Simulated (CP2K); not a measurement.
**GeH2ClO (SMILES [O][GeH2][Cl]) at MNDO**

Aim: the vertical doublet–quartet gap of GeH2ClO at MNDO, from 2 runs. 

The calculation is run with CP2K 2026.2.

1 further run of the same task is left out (set aside as unsound or not needed).

## 1. The molecule

The species is GeH2ClO (5 atoms), meant as a doublet with charge 0. As SMILES, `[O][GeH2][Cl]`. The coordinates come from a PBE0-D4/def2-TZVP relaxation.

Bond lengths: O1–Ge2 1.781 Å, Ge2–Cl3 2.144 Å, Ge2–H4 1.531 Å, Ge2–H5 1.531 Å. Angles: O1–Ge2–Cl3 110.8°, O1–Ge2–H4 106.5°, O1–Ge2–H5 106.5°, Cl3–Ge2–H4 108.2°, Cl3–Ge2–H5 108.2°, H4–Ge2–H5 116.7°.

## 2. The energy at MNDO

Input file molecule.xyz:

```xyz
5

O     -0.272400    -0.591800     1.625500
Ge     0.123700    -0.081200    -0.034500
Cl    -1.347100     1.290100    -0.778900
H      0.081000    -1.343800    -0.899000
H      1.464600     0.653000     0.045400
```

Input file mol.inp:

```
&FORCE_EVAL
 METHOD Quickstep
 &DFT
  MULTIPLICITY 2
  SPIN_POLARIZED T
  &QS
   METHOD MNDO
   EPS_DEFAULT 1.0E-10
   &SE
    &COULOMB
     CUTOFF [angstrom] 50
     RC_RANGE [angstrom] 0
    &END COULOMB
    &EXCHANGE
     CUTOFF [angstrom] 50
     RC_RANGE [angstrom] 0
    &END EXCHANGE
   &END SE
  &END QS
  &POISSON
   PERIODIC NONE
   POISSON_SOLVER ANALYTIC
  &END POISSON
  &SCF
   SCF_GUESS ATOMIC
   EPS_SCF 1.0E-06
   MAX_SCF 150
   ADDED_MOS 8
   &DIAGONALIZATION
    ALGORITHM STANDARD
   &END DIAGONALIZATION
   &MIXING
    METHOD DIRECT_P_MIXING
    ALPHA 0.4
   &END MIXING
  &END SCF
  &PRINT
   &MOMENTS
    PERIODIC F
    REFERENCE COM
    MAX_MOMENT 1
   &END MOMENTS
   &MO ON
    ENERGIES T
    OCCUPATION_NUMBERS T
    NDIGITS 6
    &EACH
     QS_SCF 0
    &END EACH
    ADD_LAST NUMERIC
   &END MO
   &HIRSHFELD OFF
   &END HIRSHFELD
  &END PRINT
 &END DFT
 &SUBSYS
  &CELL
   ABC 14.8 14.6 14.5
   PERIODIC NONE
  &END CELL
  &TOPOLOGY
   COORD_FILE_NAME molecule.xyz
   COORD_FILE_FORMAT XYZ
   &CENTER_COORDINATES
   &END CENTER_COORDINATES
  &END TOPOLOGY
 &END SUBSYS
&END FORCE_EVAL

&GLOBAL
 PROJECT mol
 RUN_TYPE ENERGY
 PRINT_LEVEL MEDIUM
&END GLOBAL
```

Command:

```
$ OMP_NUM_THREADS=1 cp2k.psmp mol.inp > mol.out
```

The program printed:

```text
CP2K| version string:                                       CP2K version 2026.2
[...]
 GLOBAL| Method name                                                        CP2K
[...]
 GLOBAL| Run type                                                         ENERGY
[...]
 *** WARNING in qs_environment.F:2191 :: More ADDED_MOs requested for beta ***
 *** spin than available.                                                  ***
 *** WARNING in qs_environment.F:2210 :: More added MOs requested than     ***
 *** available. The full set of unoccupied MOs will be used. Use           ***
 *** 'ADDED_MOS -1' to always use all available MOs and to get rid of this ***
[...]
                             - Atoms:                                          5
[...]
                             - Spherical basis functions:                     14
[...]
 Number of electrons:                                                         10
[...]
     1 P_Mix/Diag. 0.40E+00    0.0     0.41748752       -26.2704869462 -2.63E+01
[...]
    21 DIIS/Diag.  0.19E-06    0.0     0.00000088       -28.8185968439 -2.74E-11
  *** SCF run converged in    21 steps ***
  Core-core repulsion energy [eV]:                            703.06020858064335
  Core Hamiltonian energy [eV]:                             -1301.71915858189027
  Two-electron integral energy [eV]:                         -371.06990185319734
  Electronic energy [eV]:                                   -1487.25410950848891
  Total energy [eV]:                                         -784.19390092784568
  Atomic reference energy [eV]:                               783.28731654413662
  Heat of formation [kcal/mol]:                               -20.90633420057834
[...]
 SE_DIPOLE| Moment [Debye]         -2.37662027       1.41772422       0.48527504
 SE_DIPOLE| Derivative [a.u.]       0.00000000       0.00000000       0.00000000
 ENERGY| Total FORCE_EVAL ( QS ) energy [hartree]            -28.818596843941929
[...]
```

It took 1.3 s on 1 thread of AMD EPYC 7R43 (Zen 3), shared host; peak memory 0.18 GiB.

## 3. The quartet, same level

molecule.xyz is that of step 2.

Input file gas.inp:

```
&GLOBAL
 PROJECT gas
 RUN_TYPE ENERGY
 PRINT_LEVEL MEDIUM
&END GLOBAL

&FORCE_EVAL
 METHOD QS
 &DFT
  CHARGE 0
  MULTIPLICITY 4
  UKS T
  &QS
   METHOD MNDO
   EPS_DEFAULT 1.0E-10
   &SE
    &COULOMB
     CUTOFF [angstrom] 50
     RC_RANGE [angstrom] 0
    &END COULOMB
    &EXCHANGE
     CUTOFF [angstrom] 50
     RC_RANGE [angstrom] 0
    &END EXCHANGE
   &END SE
  &END QS
  &POISSON
   PERIODIC NONE
   POISSON_SOLVER ANALYTIC
  &END POISSON
  &SCF
   SCF_GUESS ATOMIC
   EPS_SCF 1.0E-06
   MAX_SCF 150
   ADDED_MOS 8
   &DIAGONALIZATION
    ALGORITHM STANDARD
   &END DIAGONALIZATION
   &MIXING
    METHOD DIRECT_P_MIXING
    ALPHA 0.4
   &END MIXING
  &END SCF
  &PRINT
   &MOMENTS
    PERIODIC F
    REFERENCE COM
    MAX_MOMENT 1
   &END MOMENTS
   &MO ON
    ENERGIES T
    OCCUPATION_NUMBERS T
    NDIGITS 6
    &EACH
     QS_SCF 0
    &END EACH
    ADD_LAST NUMERIC
   &END MO
   &HIRSHFELD OFF
   &END HIRSHFELD
  &END PRINT
 &END DFT
 &SUBSYS
  &CELL
   ABC [angstrom] 14.8 14.6 14.5
   PERIODIC NONE
  &END CELL
  &TOPOLOGY
   COORD_FILE_NAME molecule.xyz
   COORD_FILE_FORMAT XYZ
   &CENTER_COORDINATES
   &END CENTER_COORDINATES
  &END TOPOLOGY
 &END SUBSYS
&END FORCE_EVAL
```

Command:

```
$ OMP_NUM_THREADS=1 cp2k.psmp -i gas.inp -o gas.out
```

The program printed:

```text
CP2K| version string:                                       CP2K version 2026.2
[...]
 GLOBAL| Method name                                                        CP2K
[...]
 GLOBAL| Run type                                                         ENERGY
[...]
 *** WARNING in qs_environment.F:2191 :: More ADDED_MOs requested for beta ***
 *** spin than available.                                                  ***
 *** WARNING in qs_environment.F:2210 :: More added MOs requested than     ***
 *** available. The full set of unoccupied MOs will be used. Use           ***
 *** 'ADDED_MOS -1' to always use all available MOs and to get rid of this ***
[...]
                             - Atoms:                                          5
[...]
                             - Spherical basis functions:                     14
[...]
 Number of electrons:                                                         11
[...]
     1 P_Mix/Diag. 0.40E+00    0.0     0.47096849       -26.2704869462 -2.63E+01
[...]
    71 DIIS/Diag.  0.61E-06    0.0     0.00000079       -28.6457458868 -7.50E-12
  *** SCF run converged in    71 steps ***
  Core-core repulsion energy [eV]:                            703.06020858064335
  Core Hamiltonian energy [eV]:                             -1302.40154172045686
  Two-electron integral energy [eV]:                         -360.29810808506403
  Electronic energy [eV]:                                   -1482.55059576298913
  Total energy [eV]:                                         -779.49038718234567
  Atomic reference energy [eV]:                               783.28731654413662
  Heat of formation [kcal/mol]:                                87.55927809922915
[...]
 SE_DIPOLE| Moment [Debye]         -3.01236108       2.34758043      -0.55021758
 SE_DIPOLE| Derivative [a.u.]       0.00000000       0.00000000       0.00000000
 ENERGY| Total FORCE_EVAL ( QS ) energy [hartree]            -28.645745886772886
[...]
```

Wall time 1.7 s (1 thread of AMD EPYC 7R43 (Zen 3), shared host); peak memory 0.18 GiB.

## 4. Outcome

At MNDO:

| quantity | value |
| --- | --- |
| doublet: total energy | -28.81860 Eh |
| doublet: dipole moment | 2.81 D |
| doublet: HOMO energy (highest over α and β) | -12.32 eV |
| doublet: LUMO energy (lowest over α and β) | -1.02 eV |
| doublet: heat of formation | -20.9 kcal/mol |
| quartet: total energy | -28.64575 Eh |
| quartet: dipole moment | 3.86 D |
| quartet: HOMO energy (highest over α and β) | -7.57 eV |
| quartet: LUMO energy (lowest over α and β) | -4.71 eV |
| quartet: heat of formation | 87.6 kcal/mol |
| vertical energy of the quartet above the doublet | 4.704 eV |

What this shows: At this shape the quartet lies 4.70 eV (108 kcal/mol) above the doublet.
